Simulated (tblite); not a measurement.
**GFN1-xTB run of C2H3B2Cl (SMILES ClC=C1BB1)**

What is the electronic atomisation energy of C2H3B2Cl at GFN1-xTB? 

Program for the calculation: tblite 0.8.0.

14 further runs of the same task are left out: 14 set aside as unsound or not needed.

### 1 The structure to begin with

The species is C2H3B2Cl (8 atoms), meant as a singlet with charge 0. SMILES: `ClC=C1BB1`. The coordinates come from a GFN2-xTB relaxation.

Bond lengths: Cl1–C2 1.740 Å, C2–C3 1.318 Å, C3–B4 1.531 Å, C3–B5 1.533 Å, B4–B5 1.514 Å, C2–H6 1.084 Å, B4–H7 1.159 Å, B5–H8 1.159 Å. Some angles: Cl1–C2–C3 123.5°, C2–C3–B4 150.5°, C2–C3–B5 150.2°, B4–C3–B5 59.2°, C3–B4–B5 60.4°, C3–B5–B4 60.3°, Cl1–C2–H6 111.4°, C3–C2–H6 125.1°, C3–B4–H7 123.3°, B5–B4–H7 176.3°.

### 2 Energy and gradient at GFN1-xTB

job.py

```python
import json
import numpy as np
from tblite.interface import Calculator

symbols = ["Cl", "C", "C", "B", "B", "H", "H", "H"]
numbers = np.array([17, 6, 6, 5, 5, 1, 1, 1])
positions = np.array([  # bohr
    [2.569763, 0.837470, 4.230001],
    [0.385844, 1.565128, 1.881997],
    [-0.089252, 0.081031, -0.059980],
    [0.453459, -0.771821, -2.770660],
    [-1.606135, -2.069590, -1.268838],
    [-0.516557, 3.370005, 2.235263],
    [1.998423, 0.135569, -4.029728],
    [-3.195565, -3.147792, -0.218074],
])

calculator = Calculator("GFN1-xTB", numbers, positions, charge=0, uhf=0)
calculator.set("verbosity", 0)
calculator.set("accuracy", 0.1)
calculator.add("spin-polarization", 1.0)
res = calculator.singlepoint()

print(f"E(total): {res.get('energy') * 627.5095:.8f} kcal/mol")
eps = np.atleast_2d(res.get("orbital-energies")) * 27.211386
occ = np.atleast_2d(res.get("orbital-occupations"))
filled = occ.sum(axis=0) if eps.shape[0] == 1 else occ[0]
homo = np.nonzero(filled > 0.5)[0].max()
print(f"HOMO {eps[0, homo]:.4f} eV")
if homo + 1 < eps.shape[1]:
    print(f"LUMO {eps[0, homo + 1]:.4f} eV, gap {eps[0, homo + 1] - eps[0, homo]:.4f} eV")
mu = res.get("dipole") * 2.541746
print(f"Dipole moment: {np.linalg.norm(mu):.4f} D, components " + " ".join(f"{c:.4f}" for c in mu))
q = res.get("charges")
g = res.get("gradient")
print("atom     charge      dE/dx        dE/dy        dE/dz   (Eh/bohr)")
for i, s in enumerate(symbols):
    print(f"{s:<2}{i + 1:<3} {q[i]:9.4f} {g[i, 0]:12.7f} {g[i, 1]:12.7f} {g[i, 2]:12.7f}")
print(f"gradient norm {np.linalg.norm(g):.6f} Eh/bohr")
out = {k: np.asarray(res.get(k)).tolist() for k in ("energy", "gradient", "charges", "dipole", "orbital-energies", "orbital-occupations")}
out.update(symbols=symbols, positions=(positions * 0.529177210903).tolist())
json.dump(out, open("results.json", "w"))
```

Command:

```
$ python job.py
```

Output:

```text
E(total): -8023.07564737 kcal/mol
HOMO -11.2707 eV
LUMO -8.4779 eV, gap 2.7928 eV
Dipole moment: 1.9551 D, components -0.3206 1.6449 1.0070
atom     charge      dE/dx        dE/dy        dE/dz   (Eh/bohr)
Cl1     -0.0749    0.0053971   -0.0014504    0.0061752
C 2      0.1245   -0.0092152   -0.0035948   -0.0161055
C 3     -0.1049   -0.0006003   -0.0034700   -0.0035056
B 4      0.0484    0.0044105    0.0057008    0.0024841
B 5      0.0495   -0.0021326    0.0015099    0.0071782
H 6      0.0464    0.0013425   -0.0009238    0.0011727
H 7     -0.0444   -0.0020345   -0.0004471    0.0030694
H 8     -0.0445    0.0028325    0.0026753   -0.0004686
gradient norm 0.024514 Eh/bohr
```

It took 0.41 s on 1 thread of Intel Xeon at 2.50GHz (Skylake/Cascade Lake), shared host.

### 3 The B atom: the energy at GFN1-xTB

xtb_job.py

```python
import json
import numpy as np
from ase import Atoms
from ase.units import Bohr
from tblite.ase import TBLite
from ase.units import Debye

atoms = Atoms(["B"], positions=Bohr * np.array([
    [0.000000, 0.000000, 0.000000],
]))
start = atoms.get_positions()

atoms.calc = TBLite(
    method="GFN1-xTB",
    multiplicity=2,
    accuracy=0.1,
    spin_polarization=1.0,
    verbosity=0,
)
print(f"Potential energy: {atoms.get_potential_energy():.6f} eV")
print(f"Dipole: {np.linalg.norm(atoms.get_dipole_moment()) / Debye:.4f} D")
for a, q in zip(atoms, atoms.get_charges()):
    print(f"{a.symbol}{a.index + 1} {q:+.4f}")
json.dump(dict(energy=atoms.get_potential_energy(), forces=atoms.get_forces().tolist(), dipole=atoms.get_dipole_moment().tolist(), charges=atoms.get_charges().tolist(),
               symbols=atoms.get_chemical_symbols(), start=start.tolist(), final=atoms.positions.tolist()), open("results.json", "w"))
```

Run the same way, it converges to -1.20966 Eh (log not shown).

### 4 The C atom: the energy at GFN1-xTB

run.py

```python
"""GFN1-xTB single point"""
import json
import numpy as np
from tblite.interface import Calculator

symbols = ["C"]
numbers = np.array([6])
positions = np.array([  # bohr
    [0.000000, 0.000000, 0.000000],
])

xtb = Calculator("GFN1-xTB", numbers, positions, charge=0, uhf=2)
xtb.set("accuracy", 0.1)
xtb.add("spin-polarization", 1.0)
wfn = xtb.singlepoint()

print(f"E(total): {wfn.get('energy') * 27.211386:.8f} eV")
eps = np.atleast_2d(wfn.get("orbital-energies")) * 27.211386
occ = np.atleast_2d(wfn.get("orbital-occupations"))
filled = occ.sum(axis=0) if eps.shape[0] == 1 else occ[0]
homo = np.nonzero(filled > 0.5)[0].max()
print(f"HOMO {eps[0, homo]:.4f} eV")
if homo + 1 < eps.shape[1]:
    print(f"LUMO {eps[0, homo + 1]:.4f} eV, gap {eps[0, homo + 1] - eps[0, homo]:.4f} eV")
mu = wfn.get("dipole") * 2.541746
print(f"Dipole moment: {np.linalg.norm(mu):.4f} D, components " + " ".join(f"{c:.4f}" for c in mu))
q = wfn.get("charges")
print("Charges:", " ".join(f"{s}{i + 1}={c:+.4f}" for i, (s, c) in enumerate(zip(symbols, q))))
out = {k: np.asarray(wfn.get(k)).tolist() for k in ("energy", "gradient", "charges", "dipole", "orbital-energies", "orbital-occupations")}
out.update(symbols=symbols, positions=(positions * 0.529177210903).tolist())
json.dump(out, open("results.json", "w"))
```

Run the same way, it converges to -1.78467 Eh (log not shown).

### 5 The Cl atom: the energy at GFN1-xTB

job.py

```python
import json
import numpy as np
from ase import Atom, Atoms
from tblite.ase import TBLite
from ase.units import Hartree
from ase.units import Debye

atoms = Atoms([
    Atom("Cl", (0.000000, 0.000000, 0.000000)),
])
start = atoms.get_positions()

atoms.calc = TBLite(
    method="GFN1-xTB",
    charge=0,
    multiplicity=2,
    accuracy=0.1,
    spin_polarization=1.0,
)
print(f"E: {atoms.get_potential_energy() / Hartree:.6f} Eh")
print(f"Dipole: {np.linalg.norm(atoms.get_dipole_moment()) / Debye:.4f} D")
print("Charges:", np.round(atoms.get_charges(), 4))
json.dump(dict(energy=atoms.get_potential_energy(), forces=atoms.get_forces().tolist(), dipole=atoms.get_dipole_moment().tolist(), charges=atoms.get_charges().tolist(),
               symbols=atoms.get_chemical_symbols(), start=start.tolist(), final=atoms.positions.tolist()), open("results.json", "w"))
```

Command:

```
$ python job.py
```

Output:

```text
------------------------------------------------------------
  cycle        total energy    energy error   density error
------------------------------------------------------------
      1     -4.174378945806  -4.1743789E+00   4.0824829E-01
      2     -4.174378945806   0.0000000E+00   2.4494897E-01
      3     -4.174378945806   0.0000000E+00   1.4695469E-05
      4     -4.174378945806   0.0000000E+00   1.1467140E-14
------------------------------------------------------------

 total:                                   0.001 sec
E: -4.174379 Eh
Dipole: 0.0000 D
Charges: [-0.]
```

It took 0.51 s on 1 thread of Intel Xeon at 2.50GHz (Skylake/Cascade Lake), shared host.

### 6 The H atom: the energy at GFN1-xTB

molecule.xyz

```xyz
1
start geometry
H      0.000000     0.000000     0.000000
```

Edit run.py of step 4 so:

```diff
@@ -4,15 +4,15 @@
 from tblite.interface import Calculator
+from tblite.interface import symbols_to_numbers
 
-symbols = ["C"]
-numbers = np.array([6])
-positions = np.array([  # bohr
-    [0.000000, 0.000000, 0.000000],
-])
+symbols = list(map(str, np.loadtxt("molecule.xyz", skiprows=2, usecols=0, dtype=str, ndmin=1)))
+numbers = np.array(symbols_to_numbers(symbols))
+positions = np.loadtxt("molecule.xyz", skiprows=2, usecols=(1, 2, 3), ndmin=2) / 0.52917721
 
-xtb = Calculator("GFN1-xTB", numbers, positions, charge=0, uhf=2)
-xtb.set("accuracy", 0.1)
-xtb.add("spin-polarization", 1.0)
-wfn = xtb.singlepoint()
+calculator = Calculator("GFN1-xTB", numbers, positions, charge=0, uhf=1)
+calculator.set("verbosity", 0)
+calculator.set("accuracy", 0.1)
+calculator.add("spin-polarization", 1.0)
+wfn = calculator.singlepoint()
 
-print(f"E(total): {wfn.get('energy') * 27.211386:.8f} eV")
+print(f"Energy: {wfn.get('energy') * 27.211386:.8f} eV")
 eps = np.atleast_2d(wfn.get("orbital-energies")) * 27.211386
```

Command:

```
$ python run.py
```

Output:

```text
Energy: -11.89796014 eV
HOMO -12.8725 eV
LUMO -4.1209 eV, gap 8.7516 eV
Dipole moment: 0.0000 D, components 0.0000 0.0000 0.0000
Charges: H1=+0.0000
```

Run time: 0.39 s. Hardware: 1 thread of Intel Xeon at 2.50GHz (Skylake/Cascade Lake), shared host.

### 7 What came out

Level: GFN1-xTB.

| quantity | value |
| --- | --- |
| molecule: total energy | -12.78558 Eh |
| molecule: dipole moment | 1.96 D |
| molecule: HOMO energy | -11.27 eV |
| molecule: LUMO energy | -8.48 eV |
| molecule: HOMO–LUMO gap | 2.79 eV |
| molecule: largest force on an atom | 0.972 eV/Å |
| B atom: total energy | -1.20966 Eh |
| B atom: dipole moment | 0.00 D |
| B atom: largest force on an atom | 0.000 eV/Å |
| C atom: total energy | -1.78467 Eh |
| C atom: dipole moment | 0.00 D |
| C atom: HOMO energy (as the program lists it) | -11.29 eV |
| C atom: largest force on an atom | 0.000 eV/Å |
| Cl atom: total energy | -4.17438 Eh |
| Cl atom: dipole moment | 0.00 D |
| Cl atom: largest force on an atom | 0.000 eV/Å |
| H atom: total energy | -0.43724 Eh |
| H atom: dipole moment | 0.00 D |
| H atom: HOMO energy (as the program lists it) | -12.87 eV |
| H atom: largest force on an atom | 0.000 eV/Å |
| electronic atomisation energy | 35.669 eV |

What this shows: Taking the molecule apart into free atoms costs 35.67 eV (3442 kJ/mol), before zero-point energy and without spin-orbit coupling. The largest force (molecule) is 0.97 eV/Å: the shape isn't a stationary point for this species at this level. Tight-binding and semi-empirical models aren't fitted to free atoms, so this value can be far from the true one.
